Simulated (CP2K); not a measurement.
# GaCNCl2 (SMILES N#[C][Ga]([Cl])[Cl]): PBE0/TZV2P-MOLOPT-PBE0-GTH (core potential)

Aim: the energy change on altering one bond length of GaCNCl2 at PBE0/TZV2P-MOLOPT-PBE0-GTH (core potential), from 2 runs. 

Program for the calculation: CP2K 2026.2.

1 further run of the same task is left out (it didn't finish). Runs told in other sessions of the task aren't counted.

## Step 1: Starting point

The species is GaCNCl2 (5 atoms), meant as a singlet with charge 0. SMILES: `N#[C][Ga]([Cl])[Cl]`. The coordinates come from a PBE0-D4/def2-TZVP relaxation.

Bond lengths: N1–C2 1.152 Å, C2–Ga3 1.918 Å, Ga3–Cl4 2.106 Å, Ga3–Cl5 2.106 Å. Angles: N1–C2–Ga3 180.0°, C2–Ga3–Cl4 119.8°, C2–Ga3–Cl5 119.8°, Cl4–Ga3–Cl5 120.5°.

## Step 2: The energy at PBE0/TZV2P-MOLOPT-PBE0-GTH (core potential)

File gas.inp:

```
&GLOBAL
   PROJECT_NAME gas
   RUN_TYPE ENERGY
   PRINT_LEVEL MEDIUM
&END GLOBAL
&FORCE_EVAL
   METHOD QS
   &DFT
      BASIS_SET_FILE_NAME BASIS_MOLOPT_UZH
      BASIS_SET_FILE_NAME BASIS_ADMM_UZH
      POTENTIAL_FILE_NAME POTENTIAL_UZH
      # Quickstep
      &QS
         METHOD GPW
         EPS_DEFAULT 1.0E-10
      &END QS
      &MGRID
         CUTOFF 400
         REL_CUTOFF 50
         NGRIDS 4
      &END MGRID
      &POISSON
         PERIODIC NONE
         POISSON_SOLVER MULTIPOLE
      &END POISSON
      &SCF
         SCF_GUESS ATOMIC
         EPS_SCF 1.0E-06
         MAX_SCF 80
         ADDED_MOS 5
         &DIAGONALIZATION
            ALGORITHM STANDARD
         &END DIAGONALIZATION
         &MIXING
            METHOD DIRECT_P_MIXING
            ALPHA 0.4
         &END MIXING
      &END SCF
      # exchange and correlation
      &XC
         &XC_FUNCTIONAL
            &PBE
               SCALE_X 0.75
               SCALE_C 1.0
            &END PBE
         &END XC_FUNCTIONAL
         &HF
            FRACTION 0.25
            &SCREENING
               EPS_SCHWARZ 1.0E-09
            &END SCREENING
            &MEMORY
               MAX_MEMORY 1050
            &END MEMORY
         &END HF
      &END XC
      &AUXILIARY_DENSITY_MATRIX_METHOD
         ADMM_TYPE ADMMS
         EXCH_CORRECTION_FUNC PBEX
      &END AUXILIARY_DENSITY_MATRIX_METHOD
      &PRINT
         &MOMENTS
            PERIODIC F
            REFERENCE COM
            MAX_MOMENT 1
         &END MOMENTS
         &MO ON
            ENERGIES T
            OCCUPATION_NUMBERS T
            NDIGITS 6
            &EACH
               QS_SCF 0
            &END EACH
            ADD_LAST NUMERIC
         &END MO
         &HIRSHFELD OFF
         &END HIRSHFELD
      &END PRINT
   &END DFT
   # structure
   &SUBSYS
      # box in angstrom
      &CELL
         ABC 9.6 10.5 10.6
         PERIODIC NONE
      &END CELL
      &COORD
         N      0.909600    -1.318100     1.914000
         C      0.493500    -0.715000     1.025200
         Ga    -0.199400     0.288700    -0.455700
         Cl    -1.735500    -0.526200    -1.643200
         Cl     0.581700     2.197000    -0.881800
      &END COORD
      &TOPOLOGY
         &CENTER_COORDINATES
         &END CENTER_COORDINATES
      &END TOPOLOGY
      &KIND N
         BASIS_SET ORB TZV2P-MOLOPT-PBE0-GTH-q5
         BASIS_SET AUX_FIT admm-tzp-q5
         POTENTIAL GTH-PBE0-q5
      &END KIND
      &KIND C
         BASIS_SET ORB TZV2P-MOLOPT-PBE0-GTH-q4
         BASIS_SET AUX_FIT admm-tzp-q4
         POTENTIAL GTH-PBE0-q4
      &END KIND
      &KIND Ga
         BASIS_SET ORB TZV2P-MOLOPT-PBE0-GTH-q13
         BASIS_SET AUX_FIT admm-tzp-q13
         POTENTIAL GTH-PBE0-q13
      &END KIND
      &KIND Cl
         BASIS_SET ORB TZV2P-MOLOPT-PBE0-GTH-q7
         BASIS_SET AUX_FIT admm-tzp-q7
         POTENTIAL GTH-PBE0-q7
      &END KIND
   &END SUBSYS
&END FORCE_EVAL
```

Started as:

```bash
OMP_NUM_THREADS=1 cp2k.psmp -i gas.inp -o gas.out
```

Output, shortened:

```text
CP2K| version string:                                       CP2K version 2026.2
[...]
 GLOBAL| Method name                                                        CP2K
[...]
 GLOBAL| Run type                                                         ENERGY
[...]
 DFT| Spin restricted Kohn-Sham (RKS) calculation                            RKS
 DFT| Multiplicity                                                             1
[...]
 DFT| Charge                                                                   0
[...]
 FUNCTIONAL| PBE:
 QS| Method:                                                                 GPW
[...]
 QS| Density cutoff [a.u.]:                                                200.0
[...]
 QS| Relative density cutoff [a.u.]:                                        25.0
[...]
                             - Atoms:                                          5
[...]
                             - Spherical basis functions:                    157
[...]
 Number of electrons:                                                         36
[...]
     1 P_Mix/Diag. 0.40E+00    4.4     1.41081478      -117.7419811068 -1.18E+02
[...]
    17 DIIS/Diag.  0.61E-06    2.0     0.00000048      -120.9821403135 -3.33E-12
  *** SCF run converged in    17 steps ***
[...]
  Overlap energy of the core charge distribution:               0.00000832681355
  Self energy of the core charge distribution:               -202.60546459544108
  Core Hamiltonian energy:                                     55.07359423740364
  Hartree energy:                                              46.32107273138936
  Exchange-correlation energy:                                -15.54616618089035
  Hartree-Fock Exchange energy:                                -4.22518483278001
  Total energy:                                              -120.98214031350489
[...]
                     Mulliken Population Analysis
 #  Atom  Element  Kind  Atomic population                           Net charge
       1     N        1          5.128066                             -0.128066
       2     C        2          4.093497                             -0.093497
       3     Ga       3         12.130287                              0.869713
       4     Cl       4          7.324347                             -0.324347
       5     Cl       4          7.323803                             -0.323803
 # Total charge                             36.000000                 -0.000000
[...]
  Dipole moment [Debye]
    X= -0.7264538E+00 Y=  0.1059456E+01 Z= -0.1564106E+01  Total=      2.0240082
 ENERGY| Total FORCE_EVAL ( QS ) energy [hartree]           -120.982140313504885
[...]
```

It took 38 s on 1 thread of Arm Neoverse V2, shared host; peak memory 0.99 GiB.

## Step 3: The distorted shape

File job.inp:

```
&GLOBAL
    PROJECT job
    RUN_TYPE ENERGY
    PRINT_LEVEL MEDIUM
&END

&FORCE_EVAL
    METHOD Quickstep
    &DFT
        BASIS_SET_FILE_NAME BASIS_MOLOPT_UZH
        BASIS_SET_FILE_NAME BASIS_ADMM_UZH
        POTENTIAL_FILE_NAME POTENTIAL_UZH
        &QS
            METHOD GPW
            EPS_DEFAULT 1.0E-10
        &END
        &MGRID
            CUTOFF 400
            REL_CUTOFF 50
            NGRIDS 4
        &END
        &POISSON
            PERIODIC NONE
            POISSON_SOLVER MULTIPOLE
        &END
        &SCF
            SCF_GUESS ATOMIC
            EPS_SCF 1.0E-06
            MAX_SCF 40
            &OT
                MINIMIZER DIIS
                PRECONDITIONER FULL_ALL
            &END
            &OUTER_SCF
                EPS_SCF 1.0E-06
                MAX_SCF 10
            &END
        &END
        &XC
            &XC_FUNCTIONAL
                &PBE
                    SCALE_X 0.75
                    SCALE_C 1.0
                &END
            &END
            &HF
                FRACTION 0.25
                &SCREENING
                    EPS_SCHWARZ 1.0E-09
                &END
                &MEMORY
                    MAX_MEMORY 1050
                &END
            &END
        &END
        &AUXILIARY_DENSITY_MATRIX_METHOD
            ADMM_TYPE ADMMS
            EXCH_CORRECTION_FUNC PBEX
        &END
        &PRINT
            &MOMENTS
                PERIODIC F
                REFERENCE COM
                MAX_MOMENT 1
            &END
            &MO_CUBES
                NLUMO 3
                NHOMO -1
                WRITE_CUBE F
            &END
            &HIRSHFELD OFF
            &END
        &END
    &END
    &SUBSYS
        &CELL
            ABC 9.9 10.8 11
            PERIODIC NONE
        &END
        &COORD
            N      1.117458    -1.619193     2.358245
            C      0.701358    -1.016093     1.469445
            Ga    -0.199400     0.288700    -0.455700
            Cl    -1.735500    -0.526200    -1.643200
            Cl     0.581700     2.197000    -0.881800
        &END
        &TOPOLOGY
            &CENTER_COORDINATES
            &END
        &END
        &KIND N
            BASIS_SET ORB TZV2P-MOLOPT-PBE0-GTH-q5
            BASIS_SET AUX_FIT admm-tzp-q5
            POTENTIAL GTH-PBE0-q5
        &END
        &KIND C
            BASIS_SET ORB TZV2P-MOLOPT-PBE0-GTH-q4
            BASIS_SET AUX_FIT admm-tzp-q4
            POTENTIAL GTH-PBE0-q4
        &END
        &KIND Ga
            BASIS_SET ORB TZV2P-MOLOPT-PBE0-GTH-q13
            BASIS_SET AUX_FIT admm-tzp-q13
            POTENTIAL GTH-PBE0-q13
        &END
        &KIND Cl
            BASIS_SET ORB TZV2P-MOLOPT-PBE0-GTH-q7
            BASIS_SET AUX_FIT admm-tzp-q7
            POTENTIAL GTH-PBE0-q7
        &END
    &END
&END
```

Started as:

```bash
OMP_NUM_THREADS=1 cp2k.psmp -i job.inp > job.out 2>&1
```

Output, shortened:

```text
CP2K| version string:                                       CP2K version 2026.2
[...]
 GLOBAL| Method name                                                        CP2K
[...]
 GLOBAL| Run type                                                         ENERGY
[...]
 DFT| Spin restricted Kohn-Sham (RKS) calculation                            RKS
 DFT| Multiplicity                                                             1
[...]
 DFT| Charge                                                                   0
[...]
 FUNCTIONAL| PBE:
 QS| Method:                                                                 GPW
[...]
 QS| Density cutoff [a.u.]:                                                200.0
[...]
 QS| Relative density cutoff [a.u.]:                                        25.0
[...]
                             - Atoms:                                          5
[...]
                             - Spherical basis functions:                    157
[...]
 Number of electrons:                                                         36
[...]
     1 OT DIIS     0.15E+00    5.0     0.18931922      -116.8121159721 -1.17E+02
[...]
     4 OT DIIS     0.15E+00    2.5     0.00000054      -120.9298854133 -4.09E-10
  *** SCF run converged in     4 steps ***
[...]
  Overlap energy of the core charge distribution:               0.00000831056370
  Self energy of the core charge distribution:               -202.60546459544108
  Core Hamiltonian energy:                                     54.86734221558596
  Hartree energy:                                              46.48669258581668
  Exchange-correlation energy:                                -15.47911133170183
  Hartree-Fock Exchange energy:                                -4.19935259815376
  Total energy:                                              -120.92988541333031
[...]
  Dipole moment [Debye]
    X= -0.1644514E+01 Y=  0.2391487E+01 Z= -0.3528560E+01  Total=      4.5688475
[...]
 WARNING : did not converge in ot_eigensolver
 number of iterations          299  exceeded maximum
 current gradient / target gradient   4.0931970027521698E-005  /    1.0000000000000001E-005
[...]
 HOMO - LUMO gap [eV] :    5.762311
 ENERGY| Total FORCE_EVAL ( QS ) energy [hartree]           -120.929885413330311
[...]
```

It took 2 min on 1 thread of Arm Neoverse V2, shared host; peak memory 1.1 GiB.

## Step 4: Results

Level: PBE0/TZV2P-MOLOPT-PBE0-GTH (core potential).

| quantity | value |
| --- | --- |
| first shape: total energy | -120.98214 Eh |
| first shape: dipole moment | 2.02 D |
| first shape: HOMO energy | -9.82 eV |
| first shape: LUMO energy | -2.61 eV |
| first shape: HOMO–LUMO gap | 7.21 eV |
| distorted shape: total energy | -120.92989 Eh |
| distorted shape: dipole moment | 4.57 D |
| distorted shape: HOMO energy | -9.51 eV |
| distorted shape: LUMO energy | -3.75 eV |
| distorted shape: HOMO–LUMO gap | 5.76 eV |
| energy change with the C2–Ga3 bond stretched from 1.918 to 2.494 Å | 1.422 eV |

With the C2–Ga3 bond stretched from 1.918 to 2.494 Å the energy rises by 1.42 eV (33 kcal/mol).
